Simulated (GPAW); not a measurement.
Crystal: DyAgB4F16.

```
CELL_PARAMETERS angstrom
5.40539 -0.12478 -0.02960
0.15132 6.87214 0.16225
0.52959 1.25889 9.42097
ATOMIC_POSITIONS crystal
Dy 0.51926 0.02752 0.47238
Ag 0.00308 0.96247 0.98684
B 0.98119 0.21513 0.31959
B 0.55178 0.22688 0.79930
B 0.47337 0.81347 0.22481
B 0.99486 0.73882 0.66272
F 0.19674 0.24063 0.39809
F 0.91781 0.00730 0.35012
F 0.01586 0.28058 0.17896
F 0.77162 0.30239 0.38449
F 0.47614 0.41013 0.81522
F 0.80733 0.19785 0.81155
F 0.42093 0.07423 0.88754
F 0.50163 0.19842 0.64733
F 0.25481 0.75420 0.17645
F 0.46718 0.02640 0.22928
F 0.49267 0.73816 0.37648
F 0.68047 0.76644 0.14835
F 0.00443 0.57478 0.60200
F 0.19811 0.87672 0.59928
F 0.00419 0.71679 0.80764
F 0.76655 0.85071 0.62158
```

The cell was built by a generator and needn't be a form met in nature.

Base run:

```yaml
Program: GPAW 26.7.0
Functional: PBE
Potentials_or_basis: GPAW PAW data sets (gpaw-data 1.2.1)
Cutoff: 800 eV
Basis: pw
k_mesh: 4 × 3 × 2
Occupations: fermi-dirac, width 0.05 eV
Spin: collinear spin, ferromagnetic start
Starting_moments: "[5.0, 0.0, 0.0, 0.0, 0.0, 0.0, 0.0, 0.0, 0.0, 0.0, 0.0, 0.0, 0.0, 0.0, 0.0, 0.0, 0.0, 0.0, 0.0, 0.0, 0.0, 0.0] μB"
```

Its results: band gap on the k mesh 0.09 eV, direct; pressure -0.6 GPa; largest force 0.342 eV/Å.

**Question.** The run is repeated on the same cell with these changes: spin from collinear spin, ferromagnetic start to no spin polarisation. What comes out?

**Answer.** Band gap on the k mesh none (metal or under the smearing width); pressure -0.4 GPa; largest force 0.742 eV/Å.

Caveats: one-centre terms of the f shell are cut off; without U or exact exchange the f levels are misplaced, which can close gaps and shift moments and volumes; the magnetic or orbital state may not be the lowest (some runs); spin-orbit coupling is left out, which moves the levels of the heavy elements (some runs); an odd mesh through Γ misses points on the zone boundary, where band edges often lie (some runs); an odd number of electrons without spin polarisation forces a metal (some runs); a magnetic or distorted state may lie lower (some runs).

Timing: of two timed runs behind this (inputs of 22 atoms), the shorter needed 15 min of wall time and the longer 22 min, on 4 MPI ranks of AMD EPYC 9R45 (Zen 5) or Intel Xeon 6975P-C (Granite Rapids). For example: PBE single point, 15 min. The hosts were shared with other jobs.
